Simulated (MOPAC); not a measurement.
# Al2SbP at PM7: moving one setting at a time

Which settings matter? One reference run, then one change at a time; some changes are unwise on purpose.

Program: MOPAC 23.2.5. Level of theory: PM7, atoms fixed, no spin polarisation. These are calculated values, not measurements.

3 further runs of the same task are left out: 2 that didn't finish, 1 set aside as unsound or not needed.

**1. Starting point**

Symmetry: P-4m2, No. 115, tetragonal system. Conventional cell: a = 4.114 Å, b = 4.114 Å, c = 5.833 Å, α = 90.00°, β = 90.00°, γ = 90.00°. P (site symmetry -4m2) has 4 Al at 2.43 Å as nearest neighbours. Around Al (site symmetry 2mm) lie 2 P at 2.43 Å and 2 Sb at 2.62 Å. Sb (site symmetry -4m2) has 4 Al at 2.62 Å as nearest neighbours.

Coordinates:

```cif
data_structure
_symmetry_space_group_name_H-M 'P-4m2'
_symmetry_Int_Tables_number 115
_cell_length_a 4.1138
_cell_length_b 4.1138
_cell_length_c 5.8326
_cell_angle_alpha 90.000
_cell_angle_beta 90.000
_cell_angle_gamma 90.000
_cell_volume 98.71
loop_
_atom_site_label
_atom_site_type_symbol
_atom_site_symmetry_multiplicity
_atom_site_Wyckoff_symbol
_atom_site_fract_x
_atom_site_fract_y
_atom_site_fract_z
_atom_site_occupancy
P1 P 1 a 0.00000 0.00000 0.00000 1
Al1 Al 2 g 0.00000 0.50000 0.77759 1
Sb1 Sb 1 c 0.50000 0.50000 0.50000 1
```

The structure type (ordered alloy on zincblende lattice) is imposed and need not be the compound's stable one.

**2. The reference run**

The gap of PM6 and PM7 is a difference of Hartree-Fock-like orbital energies, with no screening; it often comes out too large, and it hangs on the parameters.

run.mop reads:

```
PM7 1SCF GRADIENTS AUX(PRECISION=6) THREADS=1
crystal as a cluster of 2x2x2 conventional cells

P 0.000000 1 0.000000 1 0.000000 1
Al 0.000000 1 2.056895 1 4.535385 1
Sb 2.056895 1 2.056895 1 2.916311 1
Al 2.056895 1 0.000000 1 1.297237 1
P 0.000000 1 0.000000 1 5.832622 1
Al 0.000000 1 2.056895 1 10.368007 1
Sb 2.056895 1 2.056895 1 8.748933 1
Al 2.056895 1 0.000000 1 7.129858 1
P 0.000000 1 4.113790 1 0.000000 1
Al 0.000000 1 6.170685 1 4.535385 1
Sb 2.056895 1 6.170685 1 2.916311 1
Al 2.056895 1 4.113790 1 1.297237 1
P 0.000000 1 4.113790 1 5.832622 1
Al 0.000000 1 6.170685 1 10.368007 1
Sb 2.056895 1 6.170685 1 8.748933 1
Al 2.056895 1 4.113790 1 7.129858 1
P 4.113790 1 0.000000 1 0.000000 1
Al 4.113790 1 2.056895 1 4.535385 1
Sb 6.170685 1 2.056895 1 2.916311 1
Al 6.170685 1 0.000000 1 1.297237 1
P 4.113790 1 0.000000 1 5.832622 1
Al 4.113790 1 2.056895 1 10.368007 1
Sb 6.170685 1 2.056895 1 8.748933 1
Al 6.170685 1 0.000000 1 7.129858 1
P 4.113790 1 4.113790 1 0.000000 1
Al 4.113790 1 6.170685 1 4.535385 1
Sb 6.170685 1 6.170685 1 2.916311 1
Al 6.170685 1 4.113790 1 1.297237 1
P 4.113790 1 4.113790 1 5.832622 1
Al 4.113790 1 6.170685 1 10.368007 1
Sb 6.170685 1 6.170685 1 8.748933 1
Al 6.170685 1 4.113790 1 7.129858 1
Tv 8.227580 1 0.000000 1 0.000000 1
Tv 0.000000 1 8.227580 1 0.000000 1
Tv 0.000000 1 0.000000 1 11.665244 1
```

The run is started by

```sh
$ mopac run.mop
```

The program printed:

```text
be used
 *  1SCF       - DO 1 SCF AND THEN STOP
 *  THREADS=1  - MULTI-THREADING NOT USED
 *  T=         - A TIME OF 172800.0 SECONDS REQUESTED
 *  DUMP=N     - RESTART FILE WRITTEN EVERY 7200.0 SECONDS REQUESTED
 *  AUX        - OUTPUT AUXILIARY INFORMATION
 *  GRADIENTS  - ALL GRADIENTS TO BE PRINTED
 *******************************************************************************
PM7 1SCF GRADIENTS AUX(PRECISION=6) THREADS=1
 crystal as a cluster of 2x2x2 conventional cells

   ATOM   CHEMICAL          X               Y               Z
  NUMBER   SYMBOL      (ANGSTROMS)     (ANGSTROMS)     (ANGSTROMS)

     1       P          0.00000000  *   0.00000000  *   0.00000000  *
     2      Al          0.00000000  *   2.05689500  *   4.53538500  *
     3      Sb          2.05689500  *   2.05689500  *   2.91631100  *
[... 31 lines of this table left out ...]
    35      Tv          0.00000000  *   0.00000000  *  11.66524400  *

                   THE SYSTEM IS A SOLID

                UNIT CELL TRANSLATION VECTORS

              X                Y              Z
    T1 =     8.2275800      0.0000000      0.0000000
    T2 =     0.0000000      8.2275800      0.0000000
    T3 =     0.0000000      0.0000000     11.6652440

          CARTESIAN COORDINATES

    NO.       ATOM           X           Y           Z

     1         P          0.0000      0.0000      0.0000
     2        Al          0.0000      2.0569      4.5354
     3        Sb          2.0569      2.0569      2.9163
[... 28 lines of this table left out ...]
    32        Al          6.1707      4.1138      7.1299

 General Reference for PM7:
 "Optimization of Parameters for Semiempirical Methods VI: More Modifications to the
 NDDO Approximations and Re-optimization of Parameters", J. J. P. Stewart, J. Mol. Mod., 1:32, 19 (2013)

           Empirical Formula: P8 Al16 Sb8  =    32 atoms

      RHF CALCULATION, NO. OF DOUBLY OCCUPIED LEVELS = 64

 ALL CONVERGERS ARE NOW FORCED ON
 SHIFT=10, PULAY ON, CAMP-KING ON
 AND ITERATION COUNTER RESET

                   THE SYSTEM IS A SOLID

                UNIT CELL TRANSLATION VECTORS

              X                Y              Z
    T1 =     8.2275800      0.0000000      0.0000000
    T2 =     0.0000000      8.2275800      0.0000000
    T3 =     0.0000000      0.0000000     11.6652440

 -------------------------------------------------------------------------------
 PM7 1SCF GRADIENTS AUX(PRECISION=6) THREADS=1
 crystal as a cluster of 2x2x2 conventional cells

     1SCF WAS SPECIFIED, SO BFGS WAS NOT USED
     SCF FIELD WAS ACHIEVED

                              PM7 CALCULATION
                                                       MOPAC v23.2.5 Linux

          FINAL HEAT OF FORMATION =       2443.53512 KCAL/MOL =   10223.75094 KJ/MOL
          H.o.F. per unit cell    =        305.44189 KCAL, for 8 unit cells, unit cell = P1 Al2 Sb1

          GRADIENT NORM           =       1051.91612          =       185.95426 PER ATOM
          IONIZATION POTENTIAL    =         10.750129 EV
          HOMO LUMO ENERGIES (EV) =        -10.750 -7.584
          NO. OF FILLED LEVELS    =         64
          MOLECULAR WEIGHT        =       1653.4947         POINT GROUP:  C1

          VOLUME OF UNIT CELL     =        789.656 CUBIC ANGSTROMS

          DENSITY                 =          3.477 GRAMS/CC
                              A   =          8.228 ANGSTROMS
                              B   =          8.228 ANGSTROMS
                              C   =         11.665 ANGSTROMS
                            ALPHA =         90.000 DEGREES
                            BETA  =         90.000 DEGREES
                            GAMMA =         90.000 DEGREES

           Pressure required to constrain translation vectors
           Tv(  33)  Pressure:  12.69 GPa
           Tv(  34)  Pressure:  30.64 GPa
           Tv(  35)  Pressure: -13.05 GPa

           Stress tensor in GPa using Voigt notation (xx, yy, zz, yz, xz, xy):
              -11.746   -29.923   -31.973     0.001    -0.003    -0.001

          SCF CALCULATIONS        =          1

          WALL-CLOCK TIME         =     57.359 SECONDS
          COMPUTATION TIME        =     57.356 SECONDS

          LARGEST ATOMIC GRADIENTS

          Atom     Label                     Cartesian Gradients           Cartesian Coordinates       |Gradient|
                                           X          Y          Z        X          Y          Z

[... 6 lines left out ...]
       FINAL  POINT  AND  DERIVATIVES
[... 81 lines left out ...]
     80         27 Sb    CARTESIAN Y     6.170685      1.715960  KCAL/ANGSTROM
     81         27 Sb    CARTESIAN Z     2.916311     19.859012  KCAL/ANGSTROM
     82         28 Al    CARTESIAN X     6.170685     -0.286286  KCAL/ANGSTROM
     83         28 Al    CARTESIAN Y     4.113790      1.930289  KCAL/ANGSTROM
     84         28 Al    CARTESIAN Z     1.297237    176.741215  KCAL/ANGSTROM
     85         29  P    CARTESIAN X     4.113790     -0.294179  KCAL/ANGSTROM
     86         29  P    CARTESIAN Y     4.113790     -0.235969  KCAL/ANGSTROM
     87         29  P    CARTESIAN Z     5.832622      7.324333  KCAL/ANGSTROM
     88         30 Al    CARTESIAN X     4.113790      2.049079  KCAL/ANGSTROM
     89         30 Al    CARTESIAN Y     6.170685      1.964765  KCAL/ANGSTROM
     90         30 Al    CARTESIAN Z    10.368007   -205.767446  KCAL/ANGSTROM
     91         31 Sb    CARTESIAN X     6.170685      3.325373  KCAL/ANGSTROM
     92         31 Sb    CARTESIAN Y     6.170685      1.653551  KCAL/ANGSTROM
     93         31 Sb    CARTESIAN Z     8.748933     20.222763  KCAL/ANGSTROM
     94         32 Al    CARTESIAN X     6.170685      1.123936  KCAL/ANGSTROM
     95         32 Al    CARTESIAN Y     4.113790      1.919008  KCAL/ANGSTROM
     96         32 Al    CARTESIAN Z     7.129858    177.201788  KCAL/ANGSTROM
     97         33 Tv    CARTESIAN X     8.227580   -175.358407  KCAL/ANGSTROM
     98         33 Tv    CARTESIAN Y     0.000000     -0.880430  KCAL/ANGSTROM
     99         33 Tv    CARTESIAN Z     0.000000   -393.662841  KCAL/ANGSTROM
    100         34 Tv    CARTESIAN X     0.000000      0.157501  KCAL/ANGSTROM
    101         34 Tv    CARTESIAN Y     8.227580   -423.294352  KCAL/ANGSTROM
    102         34 Tv    CARTESIAN Z     0.000000    369.415262  KCAL/ANGSTROM
    103         35 Tv    CARTESIAN X     0.000000      0.001860  KCAL/ANGSTROM
    104         35 Tv    CARTESIAN Y     0.000000     -0.035179  KCAL/ANGSTROM
    105         35 Tv    CARTESIAN Z    11.665244    127.193646  KCAL/ANGSTROM

   ATOM   CHEMICAL          X               Y               Z
  NUMBER   SYMBOL      (ANGSTROMS)     (ANGSTROMS)     (ANGSTROMS)

     1       P          0.00000000  *   0.00000000  *   0.00000000  *
     2      Al          0.00000000  *   2.05689500  *   4.53538500  *
     3      Sb          2.05689500  *   2.05689500  *   2.91631100  *
[... 31 lines of this table left out ...]
    35      Tv          0.00000000  *   0.00000000  *  11.66524400  *

                             CARTESIAN COORDINATES

   1    P        0.000000000     0.000000000     0.000000000
   2   Al        0.000000000     2.056895000     4.535385000
   3   Sb        2.056895000     2.056895000     2.916311000
[... 28 lines of this table left out ...]
  32   Al        6.170685000     4.113790000     7.129858000

           Empirical Formula: P8 Al16 Sb8  =    32 atoms

                  EIGENVALUES
 -52.46970 -52.45083 -51.95660 -51.03714 -50.39035 -50.37627 -48.64476 -48.56735
 -43.07880 -42.74946 -42.50335 -41.84302 -41.60689 -41.25828 -39.89681 -38.87463
 -21.45293 -21.14926 -20.33055 -19.43616 -19.38064 -19.13178 -19.09137 -19.03527
[... 32 lines of this table left out ...]
 105.38845 105.40161 106.79218 106.80790 107.35986 107.37733 111.80107 111.81956

              NET ATOMIC CHARGES AND DIPOLE CONTRIBUTIONS

  ATOM NO.   TYPE          CHARGE      No. of ELECS.   s-Pop       p-Pop       d-Pop
    1          P          -0.671055        5.6711     1.56152     4.01319     0.09635
    2         Al           0.713274        2.2867     0.15140     1.29397     0.84136
    3         Sb          -0.664457        5.6645     1.78797     3.44419     0.43229
[... 28 lines of this table left out ...]
   32         Al           0.631158        2.3688     0.15002     1.40060     0.81822

          ATOMIC ORBITAL ELECTRON POPULATIONS

     Atom    s        px        py        pz      x^2-y^2     xz        z^2       yz        xy
    1  P   1.56152   1.33947   1.34681   1.32690   0.00583   0.01388   0.02833   0.01376   0.03455
    2 Al   0.15140   0.40397   0.46289   0.42711   0.20945   0.12180   0.13516   0.23541   0.13954
    3 Sb   1.78797   0.83533   1.35543   1.25343   0.03064   0.05190   0.13344   0.05250   0.16381
[... 28 lines of this table left out ...]
   32 Al   0.15002   0.46053   0.52778   0.41229   0.19803   0.21249   0.12169   0.18029   0.10572

 **********************
 *                    *
 * JOB ENDED NORMALLY *
 *                    *
 **********************

 TOTAL JOB TIME:            57.38 SECONDS

 == MOPAC DONE ==
```

Run time: 58 s. Hardware: 1 thread of Arm Neoverse V2, shared host; peak memory 0.039 GiB.

Gap 3.17 eV. The 32 atoms of the cluster fold only a few k-points onto the zone centre, so gap and energy may not be converged in the cluster's size. The state is unphysical (a heat of formation of +76 kcal/mol an atom), so these numbers say nothing of the crystal.

**3. Change: method = PM6-ORG**

Edit run.mop of step 2 so:

```diff
@@ -1,2 +1,2 @@
-PM7 1SCF GRADIENTS AUX(PRECISION=6) THREADS=1
+PM6-ORG 1SCF GRADIENTS AUX(PRECISION=6) THREADS=1
 crystal as a cluster of 2x2x2 conventional cells
```

The run is started by

```sh
$ mopac run.mop
```

The program printed:

```text
[... start of the log left out ...]
    21         P          4.1138      0.0000      5.8326
    22        Al          4.1138      2.0569     10.3680
    23        Sb          6.1707      2.0569      8.7489
    24        Al          6.1707      0.0000      7.1299
    25         P          4.1138      4.1138      0.0000
    26        Al          4.1138      6.1707      4.5354
    27        Sb          6.1707      6.1707      2.9163
    28        Al          6.1707      4.1138      1.2972
    29         P          4.1138      4.1138      5.8326
    30        Al          4.1138      6.1707     10.3680
    31        Sb          6.1707      6.1707      8.7489
    32        Al          6.1707      4.1138      7.1299

          DATA ARE NOT AVAILABLE FOR ELEMENT NO. 13
          DATA ARE NOT AVAILABLE FOR ELEMENT NO. 51

          Parameters for some elements are missing

           Empirical Formula: P8 Al16 Sb8  =    32 atoms

 ******************************************************************************
 *                                                                            *
 *     Error and normal termination messages reported in this calculation     *
 *                                                                            *
 * Parameters for some elements are missing                                   *
 * JOB ENDED NORMALLY                                                         *
 *                                                                            *
 ******************************************************************************

 TOTAL JOB TIME:             0.00 SECONDS

 == MOPAC DONE ==
```

Run time: 0.03 s. Hardware: 1 thread of Arm Neoverse V2, shared host; peak memory 0.008 GiB.

The program refused the job: «Parameters for some elements are missing».

**4. Change: method = PM6-D3H4**

Edit run.mop of step 3 so:

```diff
@@ -1,2 +1,2 @@
-PM6-ORG 1SCF GRADIENTS AUX(PRECISION=6) THREADS=1
+PM6-D3H4 1SCF GRADIENTS AUX(PRECISION=6) THREADS=1
 crystal as a cluster of 2x2x2 conventional cells
```

The run is started by

```sh
$ mopac run.mop
```

The program printed:

```text
4 METHOD
 *  1SCF       - DO 1 SCF AND THEN STOP
 *  THREADS=1  - MULTI-THREADING NOT USED
 *  T=         - A TIME OF 172800.0 SECONDS REQUESTED
 *  DUMP=N     - RESTART FILE WRITTEN EVERY 7200.0 SECONDS REQUESTED
 *  AUX        - OUTPUT AUXILIARY INFORMATION
 *  GRADIENTS  - ALL GRADIENTS TO BE PRINTED
 *******************************************************************************
PM6-D3H4 1SCF GRADIENTS AUX(PRECISION=6) THREADS=1
 crystal as a cluster of 2x2x2 conventional cells

   ATOM   CHEMICAL          X               Y               Z
  NUMBER   SYMBOL      (ANGSTROMS)     (ANGSTROMS)     (ANGSTROMS)

     1       P          0.00000000  *   0.00000000  *   0.00000000  *
     2      Al          0.00000000  *   2.05689500  *   4.53538500  *
     3      Sb          2.05689500  *   2.05689500  *   2.91631100  *
[... 31 lines of this table left out ...]
    35      Tv          0.00000000  *   0.00000000  *  11.66524400  *

                   THE SYSTEM IS A SOLID

                UNIT CELL TRANSLATION VECTORS

              X                Y              Z
    T1 =     8.2275800      0.0000000      0.0000000
    T2 =     0.0000000      8.2275800      0.0000000
    T3 =     0.0000000      0.0000000     11.6652440

          CARTESIAN COORDINATES

    NO.       ATOM           X           Y           Z

     1         P          0.0000      0.0000      0.0000
     2        Al          0.0000      2.0569      4.5354
     3        Sb          2.0569      2.0569      2.9163
[... 28 lines of this table left out ...]
    32        Al          6.1707      4.1138      7.1299

 General Reference for PM6:
 "Optimization of Parameters for Semiempirical Methods V: Modification of NDDO Approximations
 and Application to 70 Elements", J. J. P. Stewart, J. Mol. Mod., 13, 1173-1213 (2007)

           Empirical Formula: P8 Al16 Sb8  =    32 atoms

      RHF CALCULATION, NO. OF DOUBLY OCCUPIED LEVELS = 64

                   THE SYSTEM IS A SOLID

                UNIT CELL TRANSLATION VECTORS

              X                Y              Z
    T1 =     8.2275800      0.0000000      0.0000000
    T2 =     0.0000000      8.2275800      0.0000000
    T3 =     0.0000000      0.0000000     11.6652440

 -------------------------------------------------------------------------------
 PM6-D3H4 1SCF GRADIENTS AUX(PRECISION=6) THREADS=1
 crystal as a cluster of 2x2x2 conventional cells

     1SCF WAS SPECIFIED, SO BFGS WAS NOT USED
     SCF FIELD WAS ACHIEVED

                              PM6-D3H4 CALCULATION
                                                       MOPAC v23.2.5 Linux

          FINAL HEAT OF FORMATION =       -408.53775 KCAL/MOL =   -1709.32195 KJ/MOL
          H.o.F. per unit cell    =        -51.06722 KCAL, for 8 unit cells, unit cell = P1 Al2 Sb1

[... 4 lines left out ...]
          MOLECULAR WEIGHT        =       1653.4947         POINT GROUP:  C1
[... 35 lines left out ...]
       FINAL  POINT  AND  DERIVATIVES
[... 108 lines left out ...]
   ATOM   CHEMICAL          X               Y               Z
  NUMBER   SYMBOL      (ANGSTROMS)     (ANGSTROMS)     (ANGSTROMS)

     1       P          0.00000000  *   0.00000000  *   0.00000000  *
     2      Al          0.00000000  *   2.05689500  *   4.53538500  *
     3      Sb          2.05689500  *   2.05689500  *   2.91631100  *
[... 31 lines of this table left out ...]
    35      Tv          0.00000000  *   0.00000000  *  11.66524400  *

                             CARTESIAN COORDINATES

   1    P        0.000000000     0.000000000     0.000000000
   2   Al        0.000000000     2.056895000     4.535385000
   3   Sb        2.056895000     2.056895000     2.916311000
[... 28 lines of this table left out ...]
  32   Al        6.170685000     4.113790000     7.129858000

           Empirical Formula: P8 Al16 Sb8  =    32 atoms

                  EIGENVALUES
 -19.71259 -19.71258 -19.31376 -18.90424 -18.90419 -18.76657 -18.62295 -18.03692
 -17.74985 -17.74981 -17.46418 -17.38051 -17.38046 -17.31745 -17.31734 -16.75998
 -16.56276 -16.56269 -16.53299 -16.53279 -16.13961 -15.73441 -15.73438 -15.49341
[... 32 lines of this table left out ...]
 145.57739 145.57741 145.63113 145.63115 147.16117 147.52082 147.54107 147.56535

              NET ATOMIC CHARGES AND DIPOLE CONTRIBUTIONS

  ATOM NO.   TYPE          CHARGE      No. of ELECS.   s-Pop       p-Pop       d-Pop
    1          P          -0.262723        5.2627     1.58199     3.65929     0.02144
    2         Al          -0.109744        3.1097     0.93325     2.14462     0.03188
    3         Sb           0.482401        4.5176     1.41929     3.09603     0.00228
[... 28 lines of this table left out ...]
   32         Al          -0.110314        3.1103     0.93329     2.14515     0.03187

          ATOMIC ORBITAL ELECTRON POPULATIONS

     Atom    s        px        py        pz      x^2-y^2     xz        z^2       yz        xy
    1  P   1.58199   1.22327   1.22317   1.21285   0.00437   0.00605   0.00151   0.00605   0.00345
    2 Al   0.93325   0.85857   0.65996   0.62608   0.00794   0.00648   0.00364   0.00951   0.00431
    3 Sb   1.41929   1.05538   1.05540   0.98525   0.00061   0.00077   0.00006   0.00077   0.00006
[... 28 lines of this table left out ...]
   32 Al   0.93329   0.66010   0.85877   0.62628   0.00794   0.00951   0.00365   0.00647   0.00431

 **********************
 *                    *
 * JOB ENDED NORMALLY *
 *                    *
 **********************

 TOTAL JOB TIME:             4.39 SECONDS

 == MOPAC DONE ==
```

Wall time 4.5 s (1 thread of Arm Neoverse V2, shared host); peak memory 0.039 GiB.

Totals of another method or basis aren't compared here.

**5. Change: CUTOFP = 40**

Edit run.mop of step 4 so:

```diff
@@ -1,2 +1,2 @@
-PM6-D3H4 1SCF GRADIENTS AUX(PRECISION=6) THREADS=1
+PM7 1SCF CUTOFP=40 GRADIENTS AUX(PRECISION=6) THREADS=1
 crystal as a cluster of 2x2x2 conventional cells
```

The run is started by

```sh
$ mopac run.mop
```

The program printed:

```text
[... start of the log left out ...]
    24        Al          6.1707      0.0000      7.1299
    25         P          4.1138      4.1138      0.0000
    26        Al          4.1138      6.1707      4.5354
    27        Sb          6.1707      6.1707      2.9163
    28        Al          6.1707      4.1138      1.2972
    29         P          4.1138      4.1138      5.8326
    30        Al          4.1138      6.1707     10.3680
    31        Sb          6.1707      6.1707      8.7489
    32        Al          6.1707      4.1138      7.1299

 General Reference for PM7:
 "Optimization of Parameters for Semiempirical Methods VI: More Modifications to the
 NDDO Approximations and Re-optimization of Parameters", J. J. P. Stewart, J. Mol. Mod., 1:32, 19 (2013)

           Empirical Formula: P8 Al16 Sb8  =    32 atoms

          Excessive size of lattice vector summation
          To avoid this problem, pack atoms more tightly in the central unit cell (try MAKPOL)
          To over-ride this safety check, add keyword 'GEO-OK'

 ******************************************************************************
 *                                                                            *
 *     Error and normal termination messages reported in this calculation     *
 *                                                                            *
 * Excessive size of lattice vector summation                                 *
 * JOB ENDED NORMALLY                                                         *
 *                                                                            *
 ******************************************************************************

 TOTAL JOB TIME:             0.00 SECONDS

 == MOPAC DONE ==
```

Run time: 0.03 s. Hardware: 1 thread of Arm Neoverse V2, shared host; peak memory 0.008 GiB.

The program refused the job: «Excessive size of lattice vector summation».

(Continued in part 2 of 2.)
